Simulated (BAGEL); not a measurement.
# HF/3-21G (density fitting with cc-pvqz-jkfit) run of AlClF2 (SMILES [F][Al]([F])[Cl])

What is the energy change on altering one bond length of AlClF2 at HF/3-21G (density fitting with cc-pvqz-jkfit)? 

The results are computed with BAGEL 1.2.2.

11 further runs of the same task are left out: 1 that didn't finish, 10 set aside as unsound or not needed.

## 1. The system as given

AlClF2: 4 atoms, total charge 0, spin state singlet. SMILES: `[F][Al]([F])[Cl]`. Geometry: relaxed at PBE0-D4/def2-TZVP.

Bond lengths: F1–Al2 1.631 Å, Al2–F3 1.631 Å, Al2–Cl4 2.061 Å. Angles: F1–Al2–F3 119.0°, F1–Al2–Cl4 120.5°, F3–Al2–Cl4 120.5°.

## 2. A single-point energy at HF/3-21G (density fitting with cc-pvqz-jkfit)

Input file hf.json:

```json
{ "bagel" : [

{
  "title" : "molecule",
  "basis" : "3-21g",
  "df_basis" : "cc-pvqz-jkfit",
  "angstrom" : true,
  "geometry" : [
    { "atom" : "F", "xyz" : [       0.997200,       0.721760,       1.149640 ] },
    { "atom" : "Al", "xyz" : [       0.069280,      -0.050750,       0.053570 ] },
    { "atom" : "F", "xyz" : [       0.273490,      -1.653820,      -0.164660 ] },
    { "atom" : "Cl", "xyz" : [      -1.339980,       0.982810,      -1.038560 ] }
  ]
},

{ "title" : "hf" },

{ "title" : "print", "file" : "orbitals.molden", "orbitals" : true }

]}
```

Started as:

```
$ BAGEL_NUM_THREADS=1 BAGEL hf.json > hf.out
```

What it wrote:

```text
* using 1 threads per process

  ===============================================================
  ===============================================================

  *** Geometry ***

  { "atom" : "F", "xyz" : [      1.884435,      1.363929,      2.172505 ] },
  { "atom" : "Al", "xyz" : [      0.130920,     -0.095904,      0.101233 ] },
  { "atom" : "F", "xyz" : [      0.516821,     -3.125267,     -0.311162 ] },
  { "atom" : "Cl", "xyz" : [     -2.532195,      1.857242,     -1.962594 ] },

  Number of auxiliary basis functions:      508

  Since a DF basis is specified, we compute 2- and 3-index integrals:
    o Being stored without compression. Storage requirement is 0.008 GB

  Number of basis functions:       44
  Number of electrons      :       48

    * METHOD: MOLECULE                             0.17

  *** RHF ***

  === Nuclear Repulsion ===
   198.3479351707

      * DIIS with orbital gradients will be used.

  === RHF iteration (3-21g) ===
      0       -895.74033448          0.03310021           0.03
      1       -895.86547219          0.01949328           0.03
      2       -895.91431933          0.00077415           0.03
      3       -895.91455631          0.00020304           0.03
      4       -895.91457675          0.00005344           0.03
      5       -895.91457842          0.00001329           0.03
      6       -895.91457855          0.00000212           0.03
      7       -895.91457855          0.00000063           0.03
      8       -895.91457855          0.00000023           0.03
      9       -895.91457855          0.00000005           0.03
     10       -895.91457855          0.00000001           0.03
     11       -895.91457855          0.00000000           0.03
    * SCF iteration converged.

    * Permanent dipole moment:
           (   -0.132074,     0.096570,    -0.101791) a.u.

    * METHOD: HF                                   0.46

    * METHOD: PRINT                                0.01

  ===============================================================
```

Wall time 0.76 s (1 thread of Arm Neoverse V1, shared host).

## 3. The distorted shape, same level

Input file input.json:

```json
{ "bagel": [

{
  "title": "molecule",
  "basis": "3-21g",
  "df_basis": "cc-pvqz-jkfit",
  "angstrom": true,
  "geometry": [
    { "atom": "F", "xyz": [    1.136386,    0.837635,    1.314049 ] },
    { "atom": "Al", "xyz": [    0.069280,   -0.050750,    0.053570 ] },
    { "atom": "F", "xyz": [    0.273490,   -1.653820,   -0.164660 ] },
    { "atom": "Cl", "xyz": [   -1.339980,    0.982810,   -1.038560 ] }
  ]
},
{
  "title": "hf"
},
{
  "title": "print",
  "file": "orbitals.molden",
  "orbitals": true
}

]}
```

Started as:

```
$ BAGEL_NUM_THREADS=1 BAGEL input.json > input.out
```

What it wrote:

```text
* using 1 threads per process

  ===============================================================
  ===============================================================

  *** Geometry ***

  { "atom" : "F", "xyz" : [      2.147458,      1.582901,      2.483193 ] },
  { "atom" : "Al", "xyz" : [      0.130920,     -0.095904,      0.101233 ] },
  { "atom" : "F", "xyz" : [      0.516821,     -3.125267,     -0.311162 ] },
  { "atom" : "Cl", "xyz" : [     -2.532195,      1.857242,     -1.962594 ] },

  Number of auxiliary basis functions:      508

  Since a DF basis is specified, we compute 2- and 3-index integrals:
    o Being stored without compression. Storage requirement is 0.008 GB

  Number of basis functions:       44
  Number of electrons      :       48

    * METHOD: MOLECULE                             0.18

  *** RHF ***

  === Nuclear Repulsion ===
   190.7968507360

      * DIIS with orbital gradients will be used.

  === RHF iteration (3-21g) ===
      0       -895.69298141          0.03423926           0.03
      1       -895.82507034          0.02136314           0.03
      2       -895.88568163          0.00113248           0.03
      3       -895.88614132          0.00046743           0.03
      4       -895.88620971          0.00015130           0.03
      5       -895.88622016          0.00005228           0.03
      6       -895.88622151          0.00001737           0.03
      7       -895.88622166          0.00000260           0.03
      8       -895.88622166          0.00000120           0.03
      9       -895.88622166          0.00000042           0.03
     10       -895.88622166          0.00000009           0.03
     11       -895.88622166          0.00000004           0.03
     12       -895.88622166          0.00000001           0.03
     13       -895.88622166          0.00000000           0.03
    * SCF iteration converged.

    * Permanent dipole moment:
           (    0.043003,     0.206204,     0.095630) a.u.

    * METHOD: HF                                   0.54

    * METHOD: PRINT                                0.01

  ===============================================================
```

Wall time 0.86 s (1 thread of Arm Neoverse V1, shared host).

## 4. Summary of results

At HF/3-21G (density fitting with cc-pvqz-jkfit):

| quantity | value |
| --- | --- |
| first shape: total energy | -895.91458 Eh |
| first shape: dipole moment | 0.49 D |
| first shape: HOMO energy | -13.53 eV |
| first shape: LUMO energy | 1.76 eV |
| first shape: HOMO–LUMO gap | 15.29 eV |
| distorted shape: total energy | -895.88622 Eh |
| distorted shape: dipole moment | 0.59 D |
| distorted shape: HOMO energy | -13.69 eV |
| distorted shape: LUMO energy | 1.33 eV |
| distorted shape: HOMO–LUMO gap | 15.02 eV |
| energy change with the F1–Al2 bond stretched from 1.631 to 1.875 Å | 0.772 eV |

With the F1–Al2 bond stretched from 1.631 to 1.875 Å the energy rises by 0.77 eV (17.8 kcal/mol). The first shape isn't relaxed at this level, so the change isn't measured from a minimum.
